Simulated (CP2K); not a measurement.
**C2H5AlF (SMILES [CH2][Al]([CH3])[F]): PM3**

What is the energy change on altering one bond length of C2H5AlF at PM3? 

Program for the calculation: CP2K 2026.2.

3 further runs of the same task are left out: 2 that didn't finish, 1 set aside as unsound or not needed.

## Step 1: Starting point

C2H5AlF: 9 atoms, total charge 0, spin state doublet. SMILES: `[CH2][Al]([CH3])[F]`. The shape is that of a PBE0-D4/def2-TZVP optimisation. This is one conformer, not always the lowest.

Bond lengths: C1–Al2 1.918 Å, Al2–C3 1.939 Å, Al2–F4 1.657 Å, C1–H5 1.088 Å, C1–H6 1.089 Å, C3–H7 1.094 Å, C3–H8 1.094 Å, C3–H9 1.093 Å. Some angles: C1–Al2–C3 125.9°, C1–Al2–F4 116.2°, C3–Al2–F4 117.9°, Al2–C1–H5 124.0°, Al2–C1–H6 123.9°, Al2–C3–H7 111.0°, Al2–C3–H8 110.9°, Al2–C3–H9 112.4°, H5–C1–H6 112.2°, H7–C3–H8 106.5°.

## Step 2: A single-point energy at PM3

File molecule.inp:

```
&FORCE_EVAL
  METHOD QUICKSTEP
  &DFT
    CHARGE 0
    MULTIPLICITY 2
    UKS T
    # Quickstep
    &QS
      METHOD PM3
      EPS_DEFAULT 1.0E-10
      &SE
        &COULOMB
          CUTOFF [angstrom] 50
          RC_RANGE [angstrom] 0
        &END COULOMB
        &EXCHANGE
          CUTOFF [angstrom] 50
          RC_RANGE [angstrom] 0
        &END EXCHANGE
      &END SE
    &END QS
    # no periodic images
    &POISSON
      PERIODIC NONE
      POISSON_SOLVER ANALYTIC
    &END POISSON
    &SCF
      SCF_GUESS ATOMIC
      EPS_SCF 1.0E-07
      MAX_SCF 50
      &OT ON
        MINIMIZER DIIS
        PRECONDITIONER FULL_ALL
      &END OT
      &OUTER_SCF
        EPS_SCF 1.0E-07
        MAX_SCF 8
      &END OUTER_SCF
    &END SCF
    &PRINT
      &MOMENTS
        PERIODIC F
        REFERENCE COM
        MAX_MOMENT 1
      &END MOMENTS
      &MO_CUBES
        NLUMO 1
        NHOMO -1
        WRITE_CUBE F
      &END MO_CUBES
      &HIRSHFELD OFF
      &END HIRSHFELD
    &END PRINT
  &END DFT
  &SUBSYS
    &CELL
      ABC [angstrom] 14.7 16.2 15.8
      PERIODIC NONE
    &END CELL
    &COORD
      SCALED T
      C    0.43546939   0.58265432   0.45066456
      Al   0.47448980   0.47054321   0.46481013
      C    0.52346259   0.42279012   0.56770886
      F    0.46493878   0.41000617   0.38074684
      H    0.40823129   0.60745062   0.39187975
      H    0.43801361   0.62890741   0.50060127
      H    0.48153061   0.37109259   0.58931013
      H    0.59176871   0.39803086   0.55700000
      H    0.52759864   0.46760494   0.61925316
    &END COORD
  &END SUBSYS
&END FORCE_EVAL
&GLOBAL
  PROJECT_NAME molecule
  RUN_TYPE ENERGY
  PRINT_LEVEL MEDIUM
&END GLOBAL
```

Command:

```console
$ OMP_NUM_THREADS=1 cp2k.psmp -i molecule.inp > molecule.out 2>&1
```

Log (excerpt; [...] marks lines left out):

```text
CP2K| version string:                                       CP2K version 2026.2
[...]
 GLOBAL| Method name                                                        CP2K
[...]
 GLOBAL| Run type                                                         ENERGY
[...]
                             - Atoms:                                          9
[...]
                             - Spherical basis functions:                     21
[...]
 Number of electrons:                                                         12
[...]
     1 OT DIIS     0.15E+00    0.0     0.23978267       -25.4992416120 -2.55E+01
[...]
    17 OT DIIS     0.15E+00    0.0     0.00000006       -29.5884532011 -1.59E-11
  *** SCF run converged in    17 steps ***
  Core-core repulsion energy [eV]:                           1081.10697138266323
  Core Hamiltonian energy [eV]:                             -1314.09073894800690
  Two-electron integral energy [eV]:                        -1144.31798042273408
  Electronic energy [eV]:                                   -1886.24972915937406
  Total energy [eV]:                                         -805.14275777671082
  Atomic reference energy [eV]:                               802.59229551010310
  Heat of formation [kcal/mol]:                               -58.81506175246592
[...]
 SE_DIPOLE| Moment [Debye]         -0.11701029      -0.83769637      -1.12844116
 SE_DIPOLE| Derivative [a.u.]       0.00000000       0.00000000       0.00000000
 *** WARNING in qs_scf_post_se.F:140 :: Printing of MO cube files not ***
 *** implemented for Semi-Empirical method.                           ***
 ENERGY| Total FORCE_EVAL ( QS ) energy [hartree]            -29.588453201093635
[...]
```

It took 1.3 s on 1 thread of Arm Neoverse V1, shared host.

## Step 3: The distorted shape

File calc.inp:

```
&GLOBAL
 PROJECT calc
 RUN_TYPE ENERGY
 PRINT_LEVEL MEDIUM
&END GLOBAL

&FORCE_EVAL
 METHOD QUICKSTEP
 &DFT
  MULTIPLICITY 2
  UKS T
  &QS
   METHOD PM3
   EPS_DEFAULT 1.0E-10
   &SE
    &COULOMB
     CUTOFF [angstrom] 50
     RC_RANGE [angstrom] 0
    &END COULOMB
    &EXCHANGE
     CUTOFF [angstrom] 50
     RC_RANGE [angstrom] 0
    &END EXCHANGE
   &END SE
  &END QS
  &POISSON
   PERIODIC NONE
   POISSON_SOLVER ANALYTIC
  &END POISSON
  &SCF
   SCF_GUESS ATOMIC
   EPS_SCF 1.0E-07
   MAX_SCF 50
   &OT
    MINIMIZER DIIS
    PRECONDITIONER FULL_ALL
   &END OT
   &OUTER_SCF
    EPS_SCF 1.0E-07
    MAX_SCF 8
   &END OUTER_SCF
  &END SCF
  ! extra output
  &PRINT
   &MOMENTS
    PERIODIC F
    REFERENCE COM
    MAX_MOMENT 1
   &END MOMENTS
   &MO_CUBES
    NLUMO 1
    NHOMO -1
    WRITE_CUBE F
   &END MO_CUBES
   &HIRSHFELD OFF
   &END HIRSHFELD
  &END PRINT
 &END DFT
 &SUBSYS
  ! box in angstrom
  &CELL
   ABC 14.7 16.2 16
   PERIODIC NONE
  &END CELL
  &COORD
   SCALED T
   C    0.43546939   0.58265432   0.45750638
   Al   0.47448980   0.47054321   0.47147512
   C    0.52346259   0.42279012   0.57308762
   F    0.46350633   0.40092685   0.37601238
   H    0.40823129   0.60745062   0.39945638
   H    0.43801361   0.62890741   0.50681888
   H    0.48153061   0.37109259   0.59441888
   H    0.59176871   0.39803086   0.56251262
   H    0.52759864   0.46760494   0.62398763
  &END COORD
 &END SUBSYS
&END FORCE_EVAL
```

Command:

```console
$ OMP_NUM_THREADS=1 cp2k.psmp -i calc.inp -o calc.out
```

Log (excerpt; [...] marks lines left out):

```text
CP2K| version string:                                       CP2K version 2026.2
[...]
 GLOBAL| Method name                                                        CP2K
[...]
 GLOBAL| Run type                                                         ENERGY
[...]
                             - Atoms:                                          9
[...]
                             - Spherical basis functions:                     21
[...]
 Number of electrons:                                                         12
[...]
     1 OT DIIS     0.15E+00    0.0     0.23936472       -25.5537935953 -2.56E+01
[...]
    20 OT DIIS     0.15E+00    0.0     0.00000008       -29.5597249477 -9.74E-12
  *** SCF run converged in    20 steps ***
  Core-core repulsion energy [eV]:                           1052.70403050823506
  Core Hamiltonian energy [eV]:                             -1317.50305095014846
  Two-electron integral energy [eV]:                        -1079.12400360978222
  Electronic energy [eV]:                                   -1857.06505275503946
  Total energy [eV]:                                         -804.36102224680451
  Atomic reference energy [eV]:                               802.59229551010310
  Heat of formation [kcal/mol]:                               -40.78781074487244
[...]
 SE_DIPOLE| Moment [Debye]         -0.21926027      -1.52267669      -2.06948902
 SE_DIPOLE| Derivative [a.u.]       0.00000000       0.00000000       0.00000000
 *** WARNING in qs_scf_post_se.F:140 :: Printing of MO cube files not ***
 *** implemented for Semi-Empirical method.                           ***
 ENERGY| Total FORCE_EVAL ( QS ) energy [hartree]            -29.559724947726327
[...]
```

Wall time 1.3 s (1 thread of Arm Neoverse V1, shared host).

## Step 4: Summary of results

Level: PM3.

| quantity | value |
| --- | --- |
| first shape: total energy | -29.58845 Eh |
| first shape: dipole moment | 1.41 D |
| first shape: heat of formation | -58.8 kcal/mol |
| distorted shape: total energy | -29.55972 Eh |
| distorted shape: dipole moment | 2.58 D |
| distorted shape: heat of formation | -40.8 kcal/mol |
| energy change with the Al2–F4 bond stretched from 1.657 to 1.905 Å | 0.782 eV |

**Reading.** With the Al2–F4 bond stretched from 1.657 to 1.905 Å the energy rises by 0.78 eV (75.4 kJ/mol). The first shape isn't relaxed at this level, so the change isn't measured from a minimum.
